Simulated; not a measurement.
# Li2Be: structure types compared

2 trial structures of Li2Be are relaxed, then compared.

Computed with an electronic-structure code (DFT PBE, scalar-relativistic, plane waves, PAW, unless a step's input says otherwise).

1 further run of the same task is left out (it didn't finish).

## (1) The structure to begin with

The structure is hexagonal, space group P6/mmm (No. 191). The conventional cell has a = 3.643 Å, b = 3.643 Å, c = 2.562 Å, α = 90.00°, β = 90.00°, γ = 120.00°. Li (site symmetry -6m2) is surrounded by 3 Li at 2.10 Å. Be (site symmetry 6/mmm) is surrounded by 12 Li at 2.46 Å and 2 Be at 2.56 Å.

Coordinates:

```cif
data_structure
_symmetry_space_group_name_H-M 'P6/mmm'
_symmetry_Int_Tables_number 191
_cell_length_a 3.6432
_cell_length_b 3.6432
_cell_length_c 2.5625
_cell_angle_alpha 90.000
_cell_angle_beta 90.000
_cell_angle_gamma 120.000
_cell_volume 29.45
loop_
_atom_site_label
_atom_site_type_symbol
_atom_site_symmetry_multiplicity
_atom_site_Wyckoff_symbol
_atom_site_fract_x
_atom_site_fract_y
_atom_site_fract_z
_atom_site_occupancy
Li1 Li 2 d 0.33333 0.66667 0.50000 1
Be1 Be 1 a 0.00000 0.00000 0.00000 1
```

This is candidate A: TbCd2 type (P6/mmm, No. 191).

## (2) Probe: one point at the start (candidate A)

Contents of input.yaml:

```yaml
crystal:
  lattice:
    - [3.6431757726, 0.0, 0.0]
    - [-1.8215878863, 3.1550827696, 0.0]
    - [0.0, 0.0, 2.562479414]
  atoms:
    - { symbol: Li, position: [0.3333333333, 0.6666666667, 0.5] }
    - { symbol: Li, position: [0.6666666667, 0.3333333333, 0.5] }
    - { symbol: Be, position: [0.0, 0.0, 0.0] }
basis:
  ecutwfc: 420
kpoints:
  mp_grid: { grid: [6, 6, 8] }
hamiltonian:
  xc: pbe
scf:
  occupations: { method: gaussian, width: 0.1 }
  lower_state_search: "off"
output:
  forces: true
  stress: true
  eigenvalues: true
```

Launch:

```bash
> dft run input.yaml --threads 1 --pin off --max-ram 2560MiB --backend cpu --events-out ev --progress --plain --runs-dir out
```

Log, shortened:

```text
[...]
SCF converged after 6 iterations
Free energy (F): -500.827398 eV
[...]
E sigma→0 (E₀):  -500.824958 eV
Entropy (-TS):   -0.004880 eV (-1.627 meV/atom)
Fermi energy:    4.374604 eV
[...]
--- Forces (eV/Å), atoms counted from 1 ---
  atom   1  Li     0.00000000    -0.00000000     0.00000000
  atom   2  Li    -0.00000000     0.00000000     0.00000000
  atom   3  Be    -0.00000000     0.00000000     0.00000000
[...]
--- Stress (GPa, compression-positive) ---
       19.956478      -0.000000       0.000000
       -0.000000      19.956478       0.000000
        0.000000       0.000000       4.400892
  P = ⅓ Tr σ = 14.7713 GPa (147.713 kbar)
--- Band table (eV; the first three rows and the last of 35) ---
  k-point 0: bands = ["-41.1463", "-40.7944", "-1.7341", "6.9983", "6.9983", "8.9063", "8.9063", "13.3566"]
[...]
```

It took 0.59 s on 1 thread of Arm Neoverse V2, shared host; peak memory 0.26 GiB.

From the probe: pressure 14.8 GPa, largest force 0.00 eV/Å, gap on this mesh none (metal). With stress or forces this large, a rough relaxation on a coarse mesh goes ahead of the careful one.

## (3) A loose first relaxation (candidate A)

Edit input.yaml of step 2 so:

```diff
@@ -12,3 +12,3 @@
 kpoints:
-  mp_grid: { grid: [6, 6, 8] }
+  mp_grid: { grid: [6, 6, 6] }
 hamiltonian:
@@ -22 +22,6 @@
   eigenvalues: true
+relax:
+  adjacent_minimum: "off"
+  f_tol: 0.04
+  max_steps: 70
+  cell: { stress_tol: 0.4 }
```

Launch:

```bash
> dft run input.yaml --threads 1 --pin off --max-ram 2560MiB --backend cpu --events-out ev --progress --plain --runs-dir out
```

Log:

```text
Warning: RAYON_NUM_THREADS=1 ignored (pool sized by the plan → 1); use --threads N
Engine: dft, aarch64-unknown-linux-gnu
Pseudopotentials: kind: paw
Pseudopotential: Li, paw, valence charge 3, recommended cutoff 420 eV (normal), Li.paw
Pseudopotential: Be, paw, valence charge 2, recommended cutoff 420 eV (normal), Be.paw
Functional definition: PBE
  parameter kappa = 0.804
  parameter beta = 0.06672455060314922
  exchange = pbe_x(kappa = kappa, mu = beta*pi^2/3)
  correlation = pbe_c(beta = beta)
Crystal: 3 atoms, lattice volume = 29.454 Å³
Basis set: ecut = 420 eV, 585 PW (Γ), exchange–correlation on 50×50×36 points (8 copies of the dense FFT grid, shifted against one another)
Bands: 8, of which v1, the nominal top of the filled ones, is band 4 counted from 1 (3 counted from 0)
Symmetry: 24 space group operations
Space group: P6/mmm (ITA 191), of the structure as read, at distance tolerance 3.1e-5 Å
k-points: 28 of 216
Non-local potential: Li, projectors of the file, l = 0: 3, l = 1: 2, l = 2: 1
Non-local potential: Be, projectors of the file, l = 0: 2, l = 1: 2, l = 2: 1
PAW form: soft (Blöchl's): semilocal exchange-correlation on the pseudo side does not see the compensation charge
PAW one-centre angular grid: Li, 110 points (default); XC on 64 Gauss nodes
PAW one-centre angular grid: Be, 110 points (default); XC on 64 Gauss nodes
Initial density: superposition of atomic densities (neutral atoms: chi_scale 0, normalization atom), corrected by the library's trained network
Initial wavefunctions: pseudopotential atomic-orbital guess
Functional: x = pbe(κ = 0.804, μ = 0.2195149727645171), c = pbe(β = 0.06672455060314922)
SCF iter   1: F=—  HF=-500.859099 eV  |F-HF|=—  |Δ(HF+E_count)|=         —  Δρ=3.73e-3  dr2=7.45e-3  ethr=1.77e-3  ⟨swp⟩=5.0  Hψ=1590  notcnv=0
preconditioner: auto → none  [insulator: Δε(μ)=0.167 eV  Ē_g=8.275 eV  σ=0.100 eV  W_gap=0.76  n_scr=6 (ndim 8)  ℏωp=13.7 eV  f_vac=0.000  D(μ)=0.32/eV (n_scr^D=0)  ε∞_Penn≈3.7]
SCF iter   2: F=—  HF=-500.856459 eV  |F-HF|=—  |Δ(HF+E_count)|=   2.64e-3  Δρ=1.19e-3  dr2=6.02e-4  ethr=9.31e-5  ⟨swp⟩=1.0  Hψ=448  notcnv=0
SCF iter   3: F=—  HF=-500.856277 eV  |F-HF|=—  |Δ(HF+E_count)|=   1.81e-4  Δρ=1.84e-4  dr2=6.65e-6  ethr=7.53e-6  ⟨swp⟩=2.0  Hψ=260  notcnv=0
SCF iter   4: F=—  HF=-500.856279 eV  |F-HF|=—  |Δ(HF+E_count)|=   2.06e-6  Δρ=1.60e-5  dr2=4.62e-8  ethr=8.31e-8  ⟨swp⟩=2.0  Hψ=257  notcnv=0
iter 5 did not close the SCF: its close was put off for the readings that it lacked (scf_convergence_deferred on its scf_iter line)
SCF iter   5: F=-500.856279 eV  HF=-500.856279 eV  |F-HF|=9.38e-11  |Δ(HF+E_count)|=   3.55e-8  Δρ=1.22e-6  dr2=4.29e-10  ethr=5.78e-10  ⟨swp⟩=2.1  Hψ=270  notcnv=0
SCF iter   6: F=-500.856279 eV  HF=-500.856279 eV  |F-HF|=1.14e-12  |Δ(HF+E_count)|=  6.71e-12  Δρ=1.08e-7  dr2=1.90e-12  ethr=5.37e-12  ⟨swp⟩=1.8  Hψ=706  notcnv=0
SCF 1 converged in 6 iterations: F = -500.856279 eV  dr2 = 1.90e-12
relax step   1: F+E_penalty+E_count = -500.85627949 eV  Δ(F+E_penalty+E_count) = +0.000e0 eV  max|allowed force component| = 1.619e-17 eV/Å  Δτ_max = 0.0000 Å  P = +14.975 GPa  Ω = 29.454 Å³  (6 SCF iters, dr2 threshold 1.00e-7 eV, accepted)
Crystal: 3 atoms, lattice volume = 32.075 Å³
Basis set: ecut = 420 eV, 633 PW (Γ), exchange–correlation on 50×50×36 points (8 copies of the dense FFT grid, shifted against one another)
Initial density: handed on by an earlier stage of this run
Initial wavefunctions: those handed on with the density
iter 1 solved again at ethr=4.74e-5 eV; its pass at ethr=3.10e-3 eV (dr2=3.79e-3 eV) is discarded
SCF iter   1: F=—  HF=-501.175506 eV  |F-HF|=—  |Δ(HF+E_count)|=         —  Δρ=2.41e-3  dr2=3.81e-3  ethr=4.74e-5  ⟨swp⟩=1.1  Hψ=1985  notcnv=0
preconditioner: auto → none  [insulator: Δε(μ)=0.191 eV  Ē_g=7.936 eV  σ=0.100 eV  W_gap=0.62  n_scr=6 (ndim 8)  ℏωp=13.1 eV  f_vac=0.000  D(μ)=0.90/eV (n_scr^D=6)  ε∞_Penn≈3.7]
SCF iter   2: F=—  HF=-501.173511 eV  |F-HF|=—  |Δ(HF+E_count)|=   2.00e-3  Δρ=7.89e-4  dr2=2.44e-4  ethr=4.74e-5  ⟨swp⟩=2.0  Hψ=269  notcnv=0
SCF iter   3: F=—  HF=-501.173199 eV  |F-HF|=—  |Δ(HF+E_count)|=   3.12e-4  Δρ=2.18e-4  dr2=9.85e-6  ethr=3.05e-6  ⟨swp⟩=2.2  Hψ=302  notcnv=0
SCF iter   4: F=-501.173186 eV  HF=-501.173186 eV  |F-HF|=2.68e-9  |Δ(HF+E_count)|=   1.25e-5  Δρ=1.65e-5  dr2=2.74e-8  ethr=3.75e-9  ⟨swp⟩=3.7  Hψ=1126  notcnv=0
SCF 2 converged in 4 iterations: F = -501.173186 eV  dr2 = 2.74e-8
relax step   2: F+E_penalty+E_count = -501.17318634 eV  Δ(F+E_penalty+E_count) = -3.169e-1 eV  max|allowed force component| = 6.168e-18 eV/Å  Δτ_max = 0.0000 Å  P = +8.807 GPa  Ω = 32.075 Å³  energy of the carried Pulay correction = -2.439e-4 eV  (4 SCF iters, dr2 threshold 3.00e-7 eV, accepted)
Crystal: 3 atoms, lattice volume = 34.843 Å³
Basis set: ecut = 420 eV, 693 PW (Γ), exchange–correlation on 50×50×36 points (8 copies of the dense FFT grid, shifted against one another)
iter 1 solved again at ethr=2.39e-5 eV; its pass at ethr=3.10e-3 eV (dr2=1.91e-3 eV) is discarded
SCF iter   1: F=—  HF=-501.358597 eV  |F-HF|=—  |Δ(HF+E_count)|=         —  Δρ=1.78e-3  dr2=1.93e-3  ethr=2.39e-5  ⟨swp⟩=2.1  Hψ=2109  notcnv=0
preconditioner: auto → none  [metal: Δε(μ)=0.065 eV  Ē_g=7.569 eV  σ=0.100 eV  W_gap=0.33  n_scr=6 (ndim 8)  ℏωp=12.6 eV  f_vac=0.000  D(μ)=0.95/eV (n_scr^D=6)]
SCF iter   2: F=—  HF=-501.357502 eV  |F-HF|=—  |Δ(HF+E_count)|=   1.10e-3  Δρ=7.03e-4  dr2=1.70e-4  ethr=2.39e-5  ⟨swp⟩=2.0  Hψ=270  notcnv=0
SCF iter   3: F=—  HF=-501.357241 eV  |F-HF|=—  |Δ(HF+E_count)|=   2.61e-4  Δρ=2.04e-4  dr2=1.13e-5  ethr=2.12e-6  ⟨swp⟩=2.2  Hψ=335  notcnv=0
SCF iter   4: F=-501.357232 eV  HF=-501.357232 eV  |F-HF|=1.16e-8  |Δ(HF+E_count)|=   8.62e-6  Δρ=1.09e-5  dr2=2.37e-8  ethr=3.75e-9  ⟨swp⟩=4.1  Hψ=1329  notcnv=0
SCF 3 converged in 4 iterations: F = -501.357232 eV  dr2 = 2.37e-8
relax step   3: F+E_penalty+E_count = -501.35723216 eV  Δ(F+E_penalty+E_count) = -1.840e-1 eV  max|allowed force component| = 2.776e-17 eV/Å  Δτ_max = 0.0000 Å  P = +4.079 GPa  Ω = 34.843 Å³  energy of the carried Pulay correction = -4.802e-4 eV  (4 SCF iters, dr2 threshold 3.00e-7 eV, accepted)
Crystal: 3 atoms, lattice volume = 37.227 Å³
Basis set: ecut = 420 eV, 699 PW (Γ), exchange–correlation on 50×50×36 points (8 copies of the dense FFT grid, shifted against one another)
iter 1 solved again at ethr=2.99e-5 eV; its pass at ethr=3.10e-3 eV (dr2=2.39e-3 eV) is discarded
SCF iter   1: F=—  HF=-501.437095 eV  |F-HF|=—  |Δ(HF+E_count)|=         —  Δρ=2.21e-3  dr2=2.39e-3  ethr=2.99e-5  ⟨swp⟩=2.0  Hψ=2227  notcnv=0
preconditioner: auto → none  [metal: Δε(μ)=0.056 eV  Ē_g=7.268 eV  σ=0.100 eV  W_gap=0.30  n_scr=6 (ndim 8)  ℏωp=12.2 eV  f_vac=0.000  D(μ)=2.00/eV (n_scr^D=26)]
SCF iter   2: F=—  HF=-501.436594 eV  |F-HF|=—  |Δ(HF+E_count)|=   5.01e-4  Δρ=1.03e-3  dr2=4.53e-4  ethr=2.99e-5  ⟨swp⟩=1.0  Hψ=224  notcnv=0
SCF iter   3: F=—  HF=-501.436516 eV  |F-HF|=—  |Δ(HF+E_count)|=   7.79e-5  Δρ=1.30e-4  dr2=7.06e-6  ethr=5.67e-6  ⟨swp⟩=1.6  Hψ=253  notcnv=0
SCF iter   4: F=—  HF=-501.436514 eV  |F-HF|=—  |Δ(HF+E_count)|=   2.43e-6  Δρ=2.43e-5  dr2=1.65e-7  ethr=3.75e-9  ⟨swp⟩=4.2  Hψ=1265  notcnv=0
SCF iter   5: F=-501.436514 eV  HF=-501.436514 eV  |F-HF|=3.39e-9  |Δ(HF+E_count)|=   8.49e-8  Δρ=2.49e-6  dr2=3.74e-9  ethr=2.06e-9  ⟨swp⟩=2.7  Hψ=827  notcnv=0
SCF 4 converged in 5 iterations: F = -501.436514 eV  dr2 = 3.74e-9
relax step   4: F+E_penalty+E_count = -501.43651379 eV  Δ(F+E_penalty+E_count) = -7.928e-2 eV  max|allowed force component| = 2.191e-32 eV/Å  Δτ_max = 0.0000 Å  P = +1.124 GPa  Ω = 37.227 Å³  energy of the carried Pulay correction = -6.704e-4 eV  (5 SCF iters, dr2 threshold 3.00e-7 eV, accepted)
Crystal: 3 atoms, lattice volume = 38.219 Å³
Basis set: ecut = 420 eV, 733 PW (Γ), exchange–correlation on 50×50×36 points (8 copies of the dense FFT grid, shifted against one another)
iter 1 solved again at ethr=1.62e-5 eV; its pass at ethr=3.10e-3 eV (dr2=1.30e-3 eV) is discarded
SCF iter   1: F=—  HF=-501.447403 eV  |F-HF|=—  |Δ(HF+E_count)|=         —  Δρ=1.48e-3  dr2=1.28e-3  ethr=1.62e-5  ⟨swp⟩=2.0  Hψ=2227  notcnv=0
preconditioner: auto → none  [metal: Δε(μ)=0.038 eV  Ē_g=7.147 eV  σ=0.100 eV  W_gap=0.21  n_scr=6 (ndim 8)  ℏωp=12.0 eV  f_vac=0.000  D(μ)=1.17/eV (n_scr^D=6)]
SCF iter   2: F=—  HF=-501.447053 eV  |F-HF|=—  |Δ(HF+E_count)|=   3.51e-4  Δρ=5.60e-4  dr2=8.20e-5  ethr=1.60e-5  ⟨swp⟩=1.9  Hψ=267  notcnv=0
SCF iter   3: F=—  HF=-501.447184 eV  |F-HF|=—  |Δ(HF+E_count)|=   1.31e-4  Δρ=2.10e-4  dr2=1.06e-5  ethr=1.03e-6  ⟨swp⟩=1.4  Hψ=241  notcnv=0
SCF iter   4: F=-501.447188 eV  HF=-501.447188 eV  |F-HF|=1.77e-8  |Δ(HF+E_count)|=   3.60e-6  Δρ=1.03e-5  dr2=2.55e-8  ethr=3.75e-9  ⟨swp⟩=4.2  Hψ=1355  notcnv=0
SCF 5 converged in 4 iterations: F = -501.447188 eV  dr2 = 2.55e-8
relax step   5: F+E_penalty+E_count = -501.44718765 eV  Δ(F+E_penalty+E_count) = -1.067e-2 eV  max|allowed force component| = 1.002e-17 eV/Å  Δτ_max = 0.0000 Å  P = +0.095 GPa  Ω = 38.219 Å³  energy of the carried Pulay correction = -7.486e-4 eV  (4 SCF iters, dr2 threshold 3.00e-7 eV, accepted)
Crystal: 3 atoms, lattice volume = 38.200 Å³
Basis set: ecut = 420 eV, 735 PW (Γ), exchange–correlation on 50×50×36 points (8 copies of the dense FFT grid, shifted against one another)
iter 1 solved again at ethr=5.79e-6 eV; its pass at ethr=3.10e-3 eV (dr2=4.63e-4 eV) is discarded
SCF iter   1: F=—  HF=-501.451696 eV  |F-HF|=—  |Δ(HF+E_count)|=         —  Δρ=8.13e-4  dr2=4.66e-4  ethr=5.79e-6  ⟨swp⟩=1.6  Hψ=2085  notcnv=0
preconditioner: auto → none  [metal: Δε(μ)=0.052 eV  Ē_g=7.144 eV  σ=0.100 eV  W_gap=0.27  n_scr=6 (ndim 8)  ℏωp=12.0 eV  f_vac=0.000  D(μ)=1.33/eV (n_scr^D=6)]
SCF iter   2: F=—  HF=-501.451550 eV  |F-HF|=—  |Δ(HF+E_count)|=   1.46e-4  Δρ=2.61e-4  dr2=1.67e-5  ethr=5.79e-6  ⟨swp⟩=1.9  Hψ=267  notcnv=0
SCF iter   3: F=—  HF=-501.451633 eV  |F-HF|=—  |Δ(HF+E_count)|=   8.36e-5  Δρ=1.05e-4  dr2=2.38e-6  ethr=2.09e-7  ⟨swp⟩=2.1  Hψ=290  notcnv=0
SCF iter   4: F=-501.451634 eV  HF=-501.451634 eV  |F-HF|=1.03e-9  |Δ(HF+E_count)|=   9.10e-7  Δρ=5.46e-6  dr2=4.69e-9  ethr=3.75e-9  ⟨swp⟩=4.3  Hψ=1250  notcnv=0
SCF 6 converged in 4 iterations: F = -501.451634 eV  dr2 = 4.69e-9
relax step   6: F+E_penalty+E_count = -501.45163432 eV  Δ(F+E_penalty+E_count) = -4.447e-3 eV  max|allowed force component| = 5.551e-17 eV/Å  Δτ_max = 0.0000 Å  P = +0.096 GPa  Ω = 38.200 Å³  energy of the carried Pulay correction = -7.451e-4 eV  (4 SCF iters, dr2 threshold 3.00e-7 eV, accepted)
Basis set: ecut = 420 eV, 735 PW (Γ), exchange–correlation on 60×60×36 points (8 copies of the dense FFT grid, shifted against one another)
Initial wavefunctions: pseudopotential atomic-orbital guess (no wavefunctions were taken with the density)
iter 1 solved again at ethr=1.27e-7 eV; its pass at ethr=3.10e-3 eV (dr2=1.02e-5 eV) is discarded
SCF iter   1: F=—  HF=-501.454036 eV  |F-HF|=—  |Δ(HF+E_count)|=         —  Δρ=8.76e-4  dr2=8.53e-6  ethr=1.27e-7  ⟨swp⟩=2.3  Hψ=2113  notcnv=0
preconditioner: auto → none  [metal: Δε(μ)=0.053 eV  Ē_g=7.146 eV  σ=0.100 eV  W_gap=0.28  n_scr=6 (ndim 8)  ℏωp=12.0 eV  f_vac=0.000  D(μ)=1.33/eV (n_scr^D=6)]
SCF iter   2: F=—  HF=-501.455034 eV  |F-HF|=—  |Δ(HF+E_count)|=   9.99e-4  Δρ=4.38e-4  dr2=2.17e-6  ethr=1.07e-7  ⟨swp⟩=2.1  Hψ=334  notcnv=0
SCF iter   3: F=—  HF=-501.455382 eV  |F-HF|=—  |Δ(HF+E_count)|=   3.48e-4  Δρ=3.51e-5  dr2=2.38e-8  ethr=2.71e-8  ⟨swp⟩=2.0  Hψ=337  notcnv=0
SCF iter   4: F=—  HF=-501.455385 eV  |F-HF|=—  |Δ(HF+E_count)|=   3.14e-6  Δρ=3.35e-6  dr2=2.30e-9  ethr=2.40e-11  ⟨swp⟩=5.0  Hψ=1101  notcnv=0
SCF iter   5: F=-501.455385 eV  HF=-501.455385 eV  |F-HF|=1.39e-10  |Δ(HF+E_count)|=   1.55e-8  Δρ=4.88e-7  dr2=6.98e-11  ethr=2.40e-11  ⟨swp⟩=4.0  Hψ=673  notcnv=0
SCF 7 converged in 5 iterations: F = -501.455385 eV  dr2 = 6.98e-11
relax step   7: F+E_penalty+E_count = -501.45538508 eV  Δ(F+E_penalty+E_count) = -3.751e-3 eV  max|allowed force component| = 5.551e-17 eV/Å  Δτ_max = 0.0000 Å  P = +0.207 GPa  Ω = 38.200 Å³  stress off target by 3.84e-1 GPa  SCF on the basis re-selected at this cell (its energy is not comparable with the rows above)  (5 SCF iters)
basis re-selected at this cell: Δ(F+E_penalty+E_count) = -3.751e-3 eV, ΔP = +0.111 GPa vs the last step (what re-selecting the basis moved, of the pressure what is left beyond the Pulay correction that the steps carried, after the strain that the cell walked since its last selection, with what the two solves' SCF thresholds leave and, on support functions, any second-order correction that the steps lacked; it is no measure of the basis error at this ecutwfc). The dense FFT grid was sized anew with the basis: this SCF ran on 30×30×18 points, the steps before it on 25×25×18, so part of this shift can come from that change (see relax.cell in the input reference). This SCF's stress stands 3.84e-1 GPa from its target on what of the cell is left free (relax.cell.stress_tol is 4.00e-1 GPa) and its largest allowed force component is 5.55e-17 eV/Å (relax.f_tol is 4.00e-2 eV/Å): within both
SCF converged after 5 iterations
Free energy (F): -501.455385 eV
Harris-Foulkes:  -501.455385 eV  (|F-HF|=1.39e-10)
Internal energy: -501.448722 eV  (E = F + TS)
E sigma→0 (E₀):  -501.452054 eV
Entropy (-TS):   -0.006663 eV (-2.221 meV/atom)
Fermi energy:    2.779019 eV
--- Per-component energies (eV) ---
  E_band       = -168.368228
  E_kinetic    = 61.825564
  E_local      = -241.370166  (includes V_loc(G=0)·N_el)
  E_nonlocal   = -61.630233
  E_hartree    = 72.889743
  E_xc         = -39.551708
  E_vxc        = -46.294266  (∫ρ·V_xc dr)
  E_paw        = -101.571413  (= ΣΔE_a)
  E_vpaw       = -26.678579  (= ΣTr[D̂ρ^β])
  E_aug_tail   = 0.000012  (compensation charges beyond the density's cutoff)
  E_ewald      = -192.040522
  E_smearing   = -0.006663  (= −TS)
  E_closure    = -0.000000  (closes the sum)
  Σ components = -501.455385   (vs F -501.455385, Δ=0.00e0)
--- Forces (eV/Å), atoms counted from 1 ---
  atom   1  Li     0.00000000    -0.00000000     0.00000000
  atom   2  Li     0.00000000     0.00000000     0.00000000
  atom   3  Be     0.00000000    -0.00000000     0.00000000
  max |Σ_I F_I| component: 1.16e-17 eV/Å
--- Stress (GPa, compression-positive) ---
        0.383536       0.000000       0.000000
        0.000000       0.383536       0.000000
        0.000000       0.000000      -0.145781
  P = ⅓ Tr σ = 0.2071 GPa (2.071 kbar)
--- Band table (eV; the first three rows and the last of 28) ---
  k-point 0: bands = ["-42.8328", "-42.7408", "-2.7939", "4.0084", "4.0084", "5.6289", "5.6289", "8.5775"]
  k-point 1: bands = ["-42.8152", "-42.7255", "-2.2912", "4.6761", "4.6761", "6.3181", "6.3181", "7.8151"]
  k-point 2: bands = ["-42.7799", "-42.6949", "-0.7929", "4.9793", "6.6200", "6.6200", "8.3493", "8.3493"]
  k-point 27: bands = ["-42.7208", "-42.7208", "2.3432", "4.1027", "4.1027", "5.5122", "8.0901", "8.0901"]
--- Relaxed structure (6 steps of the walk, 6 accepted, 1 SCFs on fresh bases) ---
  F+E_penalty+E_count = -501.45538508 eV   max|allowed force component| = 5.551e-17 eV/Å   (the final SCF, on the basis selected at the relaxed cell)
  cell:  # Å, volume = 38.2002 Å³
    - [4.261882716453875, 3.350400258377451e-36, 0.0]
    - [-2.1309413582269374, 3.690898700398887, 0.0]
    - [0.0, 0.0, 2.4284662438348557]
  atoms:
    - { symbol: Li, position: [0.3333333333333333, 0.6666666666666666, 0.5] }
    - { symbol: Li, position: [0.6666666666666666, 0.3333333333333333, 0.5] }
    - { symbol: Be, position: [-2.942864987380938e-35, 3.1559632599226577e-34, 0.0] }
```

Run time: 4 s. Hardware: 1 thread of Arm Neoverse V2, shared host; peak memory 0.28 GiB.

Relaxation path:

```
step  energy from step 1 (eV/cell)  largest force component (eV/Å)  pressure (GPa)  volume (Å³)
   1                        0.0000                          0.0000           14.97        29.45
   2                       -0.3169                          0.0000            8.81        32.07
   3                       -0.5010                          0.0000            4.08        34.84
   4                       -0.5802                          0.0000            1.12        37.23
   5                       -0.5909                          0.0000            0.09        38.22
   6                       -0.5954                          0.0000            0.10        38.20
   7                       -0.5991                          0.0000            0.21        38.20
```

Step 1 is the start. Step 7 repeats the geometry before it on a plane-wave basis chosen anew for that cell, so its energy need not be comparable with the rows above.

|  | before | after | change |
| --- | --- | --- | --- |
| a (Å) | 3.643 | 4.262 | +17.0 % |
| b (Å) | 3.643 | 4.262 | +17.0 % |
| c (Å) | 2.562 | 2.428 | -5.2 % |
| volume (Å³/atom) | 9.82 | 12.73 | +29.7 % |
| shortest distance (Å) | 2.103 | 2.428 | +15.5 % |
| space group (0.01 Å) | P6/mmm | P6/mmm | same |

The run keeps the 24 symmetry operations of the start, so it could not have lowered the symmetry.

(Continued in part 2 of 4.)
